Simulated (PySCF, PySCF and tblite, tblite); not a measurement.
**C₉H₉N: a path driven as rotation about a bond, and NMR exchange**

How fast is rotation about a bond in C₉H₉N (`C=Cc1c(N)ccc2c1C2`), and when do the exchanging lines merge?

Computed with tblite 0.8.0 (tight binding) and PySCF 2.14.0 (DFT, with response routines of our own); each step states its level. Atoms count from 0 throughout.

## 1. The molecule as given

19 atoms, charge 0, multiplicity 1; geometry from: force field or distance geometry start.

Bonds of the start (Å): C0–C1 1.35, C0–H10 1.07, C0–H11 1.09, C1–C2 1.45, C1–H12 1.09, C2–C3 1.43, C2–C8 1.35, C3–C5 1.43, C3–N4 1.41, C5–C6 1.39, C5–H15 1.09, C6–C7 1.34, C6–H16 1.08, C7–C8 1.35, C7–C9 1.45, C8–C9 1.45, C9–H17 1.08, C9–H18 1.08, N4–H13 1.01, N4–H14 1.01.

## 2. GFN2-xTB relaxation, start minimum

Job settings and geometry (Å):

```
{"job": {"xc": "GFN2-xTB", "basis": "xTB", "kind": "relax"}, "charge": 0, "multiplicity": 1}
C      2.187700    -1.758400    -0.532500
C      1.825000    -0.505100    -0.193800
C      0.454300    -0.043300    -0.086000
C      0.043300     1.312900    -0.289100
N      0.970700     2.341000    -0.533500
C     -1.315000     1.699000    -0.034400
C     -2.296300     0.778100     0.331500
C     -1.842100    -0.474300     0.465900
C     -0.566600    -0.856800     0.260000
C     -1.526900    -1.875000     0.644900
H      3.222200    -2.043500    -0.578800
H      1.443000    -2.518900    -0.783200
H      2.603000     0.210000     0.065300
H      1.220500     2.820800     0.320500
H      1.808400     2.002300    -0.992300
H     -1.584100     2.748600    -0.134800
H     -3.322800     1.065600     0.512500
H     -1.483600    -2.297600     1.639900
H     -1.850400    -2.596300    -0.089600
```

Launch:

```
$ OMP_NUM_THREADS=1 python ens_run.py task.json out
```

This one command runs the whole study; its stages follow in the order run.

The program printed:

```text
step      E/eV     max force
  0    -724.80117    2.063
  1    -724.91216    1.201
  2    -724.94800    0.709
  3    -724.96910    0.364
  4    -724.98724    0.300
  5    -725.00134    0.310
  6    -725.01368    0.285
  7    -725.02791    0.240
  8    -725.03668    0.220
  9    -725.04170    0.210
 10    -725.04700    0.201
 11    -725.05390    0.200
 12    -725.06206    0.217
 13    -725.07065    0.242
 14    -725.08079    0.263
 15    -725.09382    0.324
 16    -725.10877    0.366
 17    -725.12484    0.367
 18    -725.12458    1.109
 19    -725.14865    0.269
 20    -725.15866    0.244
 21    -725.17516    0.715
 22    -725.18309    0.167
 23    -725.18899    0.145
 24    -725.19711    0.465
 25    -725.20205    0.130
 26    -725.20501    0.130
 27    -725.21434    0.147
 28    -725.21679    0.126
 29    -725.21919    0.111
 30    -725.22207    0.094
 31    -725.22367    0.085
 32    -725.22508    0.085
 33    -725.22599    0.083
 34    -725.22674    0.078
 35    -725.22747    0.072
 36    -725.22827    0.052
 37    -725.22896    0.052
 38    -725.22945    0.050
 39    -725.22981    0.043
 40    -725.23014    0.043
 41    -725.23045    0.041
 42    -725.23071    0.040
 43    -725.23091    0.035
 44    -725.23110    0.035
 45    -725.23130    0.033
 46    -725.23151    0.033
 47    -725.23170    0.034
 48    -725.23188    0.036
 49    -725.23206    0.041
 50    -725.23228    0.041
 51    -725.23253    0.036
 52    -725.23281    0.038
 53    -725.23309    0.034
 54    -725.23335    0.036
 55    -725.23361    0.041
 56    -725.23387    0.042
 57    -725.23419    0.042
 58    -725.23453    0.040
 59    -725.23483    0.036
 60    -725.23504    0.031
 61    -725.23522    0.030
 62    -725.23541    0.032
 63    -725.23566    0.036
 64    -725.23591    0.036
 65    -725.23616    0.044
 66    -725.23644    0.044
 67    -725.23677    0.042
 68    -725.23713    0.046
 69    -725.23745    0.033
 70    -725.23770    0.029
 71    -725.23791    0.036
 72    -725.23810    0.031
 73    -725.23830    0.028
 74    -725.23850    0.039
 75    -725.23871    0.048
 76    -725.23899    0.046
 77    -725.23942    0.045
 78    -725.23978    0.059
 79    -725.24022    0.068
 80    -725.24081    0.062
 81    -725.24152    0.063
 82    -725.24203    0.117
 83    -725.24273    0.054
 84    -725.24321    0.042
 85    -725.24373    0.048
 86    -725.24406    0.045
 87    -725.24451    0.049
 88    -725.24500    0.048
 89    -725.24536    0.074
 90    -725.24541    0.062
 91    -725.24580    0.035
 92    -725.24599    0.046
 93    -725.24629    0.051
 94    -725.24653    0.051
 95    -725.24684    0.039
 96    -725.24708    0.028
 97    -725.24719    0.017
 98    -725.24723    0.016
 99    -725.24725    0.021
100    -725.24729    0.016
101    -725.24733    0.013
102    -725.24735    0.013
103    -725.24738    0.014
104    -725.24742    0.013
105    -725.24747    0.017
106    -725.24751    0.013
107    -725.24754    0.014
108    -725.24757    0.012
109    -725.24760    0.012
110    -725.24763    0.012
111    -725.24767    0.013
112    -725.24770    0.015
113    -725.24776    0.016
114    -725.24783    0.018
115    -725.24791    0.017
116    -725.24798    0.017
117    -725.24804    0.019
118    -725.24809    0.017
119    -725.24813    0.012
120    -725.24816    0.009
121    -725.24817    0.011
122    -725.24819    0.007
123    -725.24821    0.006
124    -725.24822    0.007
125    -725.24823    0.007
126    -725.24824    0.006
127    -725.24824    0.005
128    -725.24825    0.005
129    -725.24825    0.004
130    -725.24825    0.004
131    -725.24826    0.003
132    -725.24826    0.004
133    -725.24826    0.004
134    -725.24827    0.004
135    -725.24827    0.004
136    -725.24827    0.003
```

Gain 0.447 eV; displacement 0.42 Å root mean square.

## 3. Relaxed scan, rotation

Job settings and geometry (Å):

```
{"job": {"xc": "GFN2-xTB", "basis": "xTB", "coordinate": [["t", [2, 3, 4, 13], 0.25], ["t", [2, 3, 4, 14], 0.25], ["t", [5, 3, 4, 13], 0.25], ["t", [5, 3, 4, 14], 0.25]], "kind": "drive"}, "charge": 0, "multiplicity": 1}
C      2.210391    -1.807571    -0.310213
C      1.821976    -0.545702    -0.458775
C      0.482508    -0.077102    -0.142709
C      0.094487     1.304884    -0.144153
N      1.022488     2.278675    -0.476308
C     -1.217609     1.700685     0.119561
C     -2.261872     0.808109     0.412670
C     -1.856222    -0.487239     0.435618
C     -0.568745    -0.888336     0.175008
C     -1.572845    -1.948025     0.468631
H      3.204086    -2.131886    -0.567107
H      1.540508    -2.557865     0.074887
H      2.517694     0.180712    -0.857318
H      0.755098     3.222447    -0.245216
H      1.985155     2.070305    -0.268515
H     -1.436312     2.759434     0.090038
H     -3.265146     1.159865     0.601307
H     -1.534538    -2.456771     1.426919
H     -1.930907    -2.575368    -0.341785
```

The program printed:

```text
point  coordinate     E/eV
  0      8.600     -725.22794
  1     23.400     -725.17484
  2     38.300     -725.10297
  3     53.400     -725.03140
  4     68.600     -724.97592
  5     83.900     -724.94847
  6     99.200     -724.95305
  7    114.400     -724.98896
  8    129.600     -725.04902
  9    144.600     -725.12251
 10    159.500     -725.18902
 11    174.200     -725.23212
```

The highest point is number 5, 6.4 kcal/mol above the first.

## 4. Nudged elastic band, leg 1

The job, as its differences from that of step 3:

```diff
@@ -1,2 +1,2 @@
-{"job": {"xc": "GFN2-xTB", "basis": "xTB", "coordinate": [["t", [2, 3, 4, 13], 0.25], ["t", [2, 3, 4, 14], 0.25], ["t", [5, 3, 4, 13], 0.25], ["t", [5, 3, 4, 14], 0.25]], "kind": "drive"}, "charge": 0, "multiplicity": 1}
+{"job": {"xc": "GFN2-xTB", "basis": "xTB", "kind": "neb"}, "charge": 0, "multiplicity": 1}
 C      2.210391    -1.807571    -0.310213
```

The program printed:

```text
image   E - E0 / eV
  0       0.0000
  1       0.1109
  2       0.2675
  3       0.2953
  4       0.1685
  5       0.0290
  6      -0.0000
```

The highest point is number 3, 6.8 kcal/mol above the first.

## 5. Saddle search, leg 1

Job settings and geometry (Å):

```
{"job": {"xc": "GFN2-xTB", "basis": "xTB", "kind": "saddle"}, "charge": 0, "multiplicity": 1}
C      2.228017    -1.726897    -0.258323
C      1.831180    -0.461693    -0.325331
C      0.463631    -0.036226    -0.070105
C      0.038868     1.332227    -0.113539
N      0.967487     2.396632    -0.334866
C     -1.283351     1.703586     0.075551
C     -2.323068     0.790032     0.337279
C     -1.884076    -0.492080     0.404501
C     -0.578368    -0.872464     0.211085
C     -1.572579    -1.945206     0.489880
H      3.242994    -2.019660    -0.465013
H      1.542013    -2.513375     0.008597
H      2.540458     0.309990    -0.599164
H      1.761706     2.309647     0.291644
H      1.325362     2.378965    -1.284838
H     -1.506903     2.757771     0.018219
H     -3.344344     1.113850     0.468823
H     -1.566827    -2.424736     1.463315
H     -1.882199    -2.600364    -0.317717
```

The program printed:

```text
step      E/eV     max force
  0    -724.95298   0.0534
  1    -724.94820   0.2089
  2    -724.95150   0.0810
  3    -724.95026   0.0371
  4    -724.94817   0.1684
  5    -724.94995   0.0349
  6    -724.94907   0.0193
  7    -724.94872   0.0448
  8    -724.94882   0.0127
  9    -724.94876   0.0106
 10    -724.94877   0.0010
lowest wavenumbers (cm-1): -272.6 68.5 128.1 172.2 188.0 289.2
```

Point group Cs; 1 imaginary mode, 273i cm⁻¹, carried by H13, H14. Steps downhill from it reached both ends.

## 6. Saddle search, other pyramid

Job settings and geometry (Å):

```
{"job": {"xc": "GFN2-xTB", "basis": "xTB", "kind": "saddle"}, "charge": 0, "multiplicity": 1}
C      2.234586    -1.724019    -0.265313
C      1.834091    -0.458816    -0.306612
C      0.458662    -0.041299    -0.083646
C      0.035267     1.327502    -0.128768
N      0.954655     2.389707    -0.400949
C     -1.280817     1.703955     0.086858
C     -2.318809     0.794413     0.367579
C     -1.887667    -0.491359     0.403548
C     -0.585526    -0.876769     0.191437
C     -1.581672    -1.946519     0.478822
H      3.260325    -2.002711    -0.434583
H      1.542445    -2.523197    -0.059379
H      2.552940     0.323865    -0.516024
H      0.672965     2.901939    -1.231601
H      0.977015     3.049412     0.371058
H     -1.499729     2.759039     0.031692
H     -3.333371     1.125577     0.530053
H     -1.567128    -2.432280     1.449070
H     -1.904981    -2.595272    -0.328734
```

The program printed:

```text
step      E/eV     max force
  0    -724.91477   0.7195
  1    -724.96655   0.1425
  2    -724.96992   0.0282
  3    -724.96996   0.0022
lowest wavenumbers (cm-1): -325.6 81.1 139.5 165.3 187.2 287.9
```

Point group Cs; 1 imaginary mode, 326i cm⁻¹, carried by H13, H14. Steps downhill from it reached both ends.

## 7. Shieldings, start: revPBE/pcSseg-1 in water

Job settings and geometry (Å):

```
{"job": {"kind": "nmr", "xc": "revPBE", "basis": "pcSseg-1", "solvent": "water", "pop": false}, "charge": 0, "multiplicity": 1}
C      2.210391    -1.807571    -0.310213
C      1.821976    -0.545702    -0.458775
C      0.482508    -0.077102    -0.142709
C      0.094487     1.304884    -0.144153
N      1.022488     2.278675    -0.476308
C     -1.217609     1.700685     0.119561
C     -2.261872     0.808109     0.412670
C     -1.856222    -0.487239     0.435618
C     -0.568745    -0.888336     0.175008
C     -1.572845    -1.948025     0.468631
H      3.204086    -2.131886    -0.567107
H      1.540508    -2.557865     0.074887
H      2.517694     0.180712    -0.857318
H      0.755098     3.222447    -0.245216
H      1.985155     2.070305    -0.268515
H     -1.436312     2.759434     0.090038
H     -3.265146     1.159865     0.601307
H     -1.534538    -2.456771     1.426919
H     -1.930907    -2.575368    -0.341785
```

The program printed:

```text
coarse grid: 16416 points
cycle   1  E = -402.7047858819  dE =  1.580e+00  |g| = 6.104e-01  |ddm| = 4.737e+00
cycle   2  E = -402.6360478336  dE =  6.874e-02  |g| = 8.086e-01  |ddm| = 1.599e+00
cycle   3  E = -402.8005798564  dE = -1.645e-01  |g| = 1.522e-01  |ddm| = 9.843e-01
cycle   4  E = -402.8062565579  dE = -5.677e-03  |g| = 4.727e-02  |ddm| = 1.998e-01
cycle   5  E = -402.8068028888  dE = -5.463e-04  |g| = 1.846e-02  |ddm| = 6.836e-02
cycle   6  E = -402.8068820303  dE = -7.914e-05  |g| = 3.647e-03  |ddm| = 1.760e-02
cycle   7  E = -402.8068838551  dE = -1.825e-06  |g| = 2.295e-03  |ddm| = 5.459e-03
final grid: 160216 points
cycle   8  E = -402.8688767274  dE = -6.157e-05  |g| = 1.397e-02  |ddm| = 9.485e-02
cycle   9  E = -402.8688050933  dE =  7.163e-05  |g| = 2.160e-02  |ddm| = 3.777e-02
cycle  10  E = -402.8689194157  dE = -1.143e-04  |g| = 5.571e-03  |ddm| = 2.520e-02
cycle  11  E = -402.8689286047  dE = -9.189e-06  |g| = 4.043e-04  |ddm| = 6.922e-03
cycle  12  E = -402.8689286261  dE = -2.145e-08  |g| = 2.728e-04  |ddm| = 6.547e-04
cycle  13  E = -402.8689286437  dE = -1.755e-08  |g| = 6.745e-05  |ddm| = 2.989e-04
cycle  14  E = -402.8689286446  dE = -9.387e-10  |g| = 3.262e-05  |ddm| = 9.468e-05
cycle  15  E = -402.8689286449  dE = -2.684e-10  |g| = 4.329e-06  |ddm| = 3.788e-05
converged SCF energy = -402.8689286449

GIAO shielding tensors (ppm)
atom      isotropic    diamagn.    paramagn.     s11        s22        s33       span
  0 C       64.453     255.374    -190.921    -37.723     66.843    164.239    201.963
  1 C       52.062     249.683    -197.621    -60.960     53.712    163.434    224.394
  2 C       69.658     254.081    -184.422     20.083     35.196    153.695    133.612
  3 C       36.068     251.591    -215.523    -28.924     -2.287    139.414    168.337
  4 N      181.005     317.918    -136.913    137.563    172.082    233.371     95.808
  5 C       67.744     253.156    -185.412     -5.308     58.780    149.760    155.069
  6 C       67.721     253.342    -185.622     -4.012     37.364    169.810    173.821
  7 C       69.787     275.539    -205.752    -63.814     52.992    220.182    283.997
  8 C       56.361     258.621    -202.259    -87.001     35.785    220.300    307.302
  9 C      156.945     262.446    -105.500    131.520    149.691    189.625     58.105
 10 H       25.979      27.984      -2.005     23.970     24.726     29.242      5.272
 11 H       25.354      33.475      -8.121     22.570     23.882     29.611      7.041
 12 H       24.560      32.597      -8.036     21.386     22.772     29.523      8.138
 13 H       27.420      31.338      -3.918     20.862     26.500     34.897     14.035
 14 H       27.372      33.528      -6.156     19.665     27.485     34.965     15.299
 15 H       25.172      32.262      -7.090     21.490     25.454     28.572      7.082
 16 H       24.593      30.679      -6.085     21.151     25.353     27.276      6.125
 17 H       28.235      31.671      -3.436     24.402     24.599     35.704     11.303
 18 H       28.316      31.669      -3.353     24.440     24.620     35.888     11.448
```

Run time: 48 s. Hardware: 1 thread of Arm Neoverse N1, shared host; peak memory 0.87 GiB.

Key values: HOMO -4.68 eV, LUMO -1.84 eV; dipole 2.48 D.

## 8. Shieldings: revPBE/pcSseg-1 in water

Job settings and geometry (Å):

```
{"job": {"kind": "nmr", "xc": "revPBE", "basis": "pcSseg-1", "solvent": "water", "pop": false}, "charge": 0, "multiplicity": 1}
C      2.249504    -1.676155    -0.273145
C      1.818048    -0.421451    -0.306522
C      0.435447    -0.038730    -0.079140
C      0.011504     1.324817    -0.123974
N      1.019821     2.304768    -0.405511
C     -1.307358     1.701126     0.091866
C     -2.344068     0.789912     0.372487
C     -1.909771    -0.494749     0.408116
C     -0.606705    -0.877408     0.195851
C     -1.600391    -1.949139     0.483065
H      3.281675    -1.927872    -0.446026
H      1.580404    -2.496653    -0.070672
H      2.488384     0.400967    -0.509412
H      0.780107     2.826729    -1.243204
H      1.083816     2.973699     0.356111
H     -1.549448     2.755411     0.040920
H     -3.359132     1.120640     0.534831
H     -1.585499    -2.434658     1.453333
H     -1.923090    -2.598087    -0.324465
```

The program printed:

```text
coarse grid: 16416 points
cycle   1  E = -402.6985622689  dE =  1.540e+00  |g| = 6.050e-01  |ddm| = 4.741e+00
cycle   2  E = -402.6352726679  dE =  6.329e-02  |g| = 7.991e-01  |ddm| = 1.729e+00
cycle   3  E = -402.7934196238  dE = -1.581e-01  |g| = 1.302e-01  |ddm| = 1.033e+00
cycle   4  E = -402.7969630976  dE = -3.543e-03  |g| = 5.218e-02  |ddm| = 1.766e-01
cycle   5  E = -402.7976284480  dE = -6.654e-04  |g| = 2.038e-02  |ddm| = 8.033e-02
cycle   6  E = -402.7977283269  dE = -9.988e-05  |g| = 3.565e-03  |ddm| = 2.356e-02
cycle   7  E = -402.7977298884  dE = -1.561e-06  |g| = 2.335e-03  |ddm| = 5.479e-03
final grid: 160216 points
cycle   8  E = -402.8595042170  dE = -6.235e-05  |g| = 1.391e-02  |ddm| = 1.052e-01
cycle   9  E = -402.8594294549  dE =  7.476e-05  |g| = 2.191e-02  |ddm| = 3.995e-02
cycle  10  E = -402.8595472203  dE = -1.178e-04  |g| = 5.295e-03  |ddm| = 2.593e-02
cycle  11  E = -402.8595554066  dE = -8.186e-06  |g| = 5.727e-04  |ddm| = 6.501e-03
cycle  12  E = -402.8595554630  dE = -5.642e-08  |g| = 2.927e-04  |ddm| = 9.196e-04
cycle  13  E = -402.8595554828  dE = -1.985e-08  |g| = 8.333e-05  |ddm| = 3.621e-04
cycle  14  E = -402.8595554845  dE = -1.614e-09  |g| = 2.955e-05  |ddm| = 1.121e-04
cycle  15  E = -402.8595554847  dE = -2.107e-10  |g| = 6.131e-06  |ddm| = 4.278e-05
converged SCF energy = -402.8595554847

GIAO shielding tensors (ppm)
atom      isotropic    diamagn.    paramagn.     s11        s22        s33       span
  0 C       62.478     256.098    -193.620    -41.201     64.941    163.694    204.896
  1 C       48.369     246.690    -198.320    -64.693     46.605    163.196    227.888
  2 C       53.699     251.177    -197.478     -0.315     10.058    151.355    151.670
  3 C       37.140     252.849    -215.709    -41.965     22.124    131.262    173.227
  4 N      213.961     315.088    -101.127    171.631    226.786    243.467     71.836
  5 C       48.200     251.439    -203.239    -36.771     35.062    146.309    183.080
  6 C       68.157     254.321    -186.164     -3.068     37.140    170.401    173.469
  7 C       58.761     275.817    -217.056    -81.085     34.203    223.163    304.248
  8 C       57.015     257.619    -200.604    -84.359     35.658    219.745    304.104
  9 C      156.699     262.725    -106.026    131.676    149.794    188.626     56.950
 10 H       25.863      27.951      -2.088     23.903     24.592     29.093      5.190
 11 H       25.164      33.487      -8.323     22.651     23.341     29.500      6.849
 12 H       23.244      31.781      -8.536     19.318     20.946     29.469     10.152
 13 H       29.002      30.596      -1.594     23.188     25.682     38.137     14.949
 14 H       29.004      30.596      -1.592     23.190     25.683     38.138     14.948
 15 H       24.289      32.212      -7.923     20.814     23.920     28.131      7.317
 16 H       24.375      30.752      -6.377     20.645     25.545     26.935      6.289
 17 H       28.130      31.566      -3.436     24.169     24.708     35.513     11.344
 18 H       28.129      31.565      -3.435     24.168     24.708     35.512     11.344
```

Wall time 61 s (1 thread of Arm Neoverse N1, shared host); peak memory 0.93 GiB.

Key values: HOMO -5.64 eV, LUMO -1.90 eV; dipole 1.85 D.

The fields below are evaluated on a grid from the run's orbitals.

Frontier orbitals at revPBE/pcSseg-1, with the share of their density that lies nearest to each atom:

```
orbital  energy (eV)                             lies on
   HOMO        -5.64    N4 60 %; H13, H14 about 7 % each
   LUMO        -1.90  C0 19 %; 4 C atoms about 12 % each
```

ELF in a plane through or near 15 of the atoms.

Values, 10 rows by 14 columns:
```
0.00 0.00 0.00 0.00 0.00 0.00 0.00 0.00 0.00 0.00 0.00 0.00 0.00 0.00
0.00 0.00 0.00 0.00 0.00 0.00 0.01 0.00 0.00 0.00 0.00 0.00 0.00 0.00
0.00 0.00 0.00 0.00 0.02 0.20 0.66 0.77 0.18 0.33 0.00 0.00 0.00 0.00
0.00 0.00 0.00 0.03 0.04 0.63 0.35 0.38 1.00 0.88 0.04 0.92 0.12 0.00
0.00 0.00 0.08 0.99 0.94 0.71 0.37 0.62 0.48 0.70 0.36 0.99 0.69 0.00
0.00 0.00 0.00 0.04 0.67 0.72 0.07 0.85 0.36 0.30 1.00 0.47 0.00 0.00
0.00 0.00 0.10 0.99 0.86 0.64 0.38 0.49 0.81 0.02 0.68 0.15 0.00 0.00
0.00 0.00 0.01 0.84 0.34 0.24 0.88 0.29 0.54 0.05 0.00 0.00 0.00 0.00
0.00 0.00 0.00 0.00 0.00 0.01 0.09 0.14 0.08 0.01 0.00 0.00 0.00 0.00
0.00 0.00 0.00 0.00 0.00 0.00 0.00 0.00 0.00 0.00 0.00 0.00 0.00 0.00
```
The map spans 12.7 Å across and 11.3 Å up, centred on the molecule. Atoms in the plane (x, y in Å): C0 (2.9, 0.6), C1 (1.6, 1.1), C2 (0.4, 0.3), C3 (-0.9, 0.9), N4 (-0.9, 2.4), C5 (-2.0, 0.2), C6 (-2.1, -1.2), C7 (-0.8, -1.8), C8 (0.3, -1.0), C9 (0.5, -2.5), H10 (3.7, 1.2), H11 (3.0, -0.5), H12 (1.5, 2.2), H15 (-3.0, 0.7), H16 (-3.0, -1.8).

On the surface of density 0.002 e/bohr³ the electrostatic potential runs from -1.14 to 1.57 V.

(Part 1 of 2 ends here.)
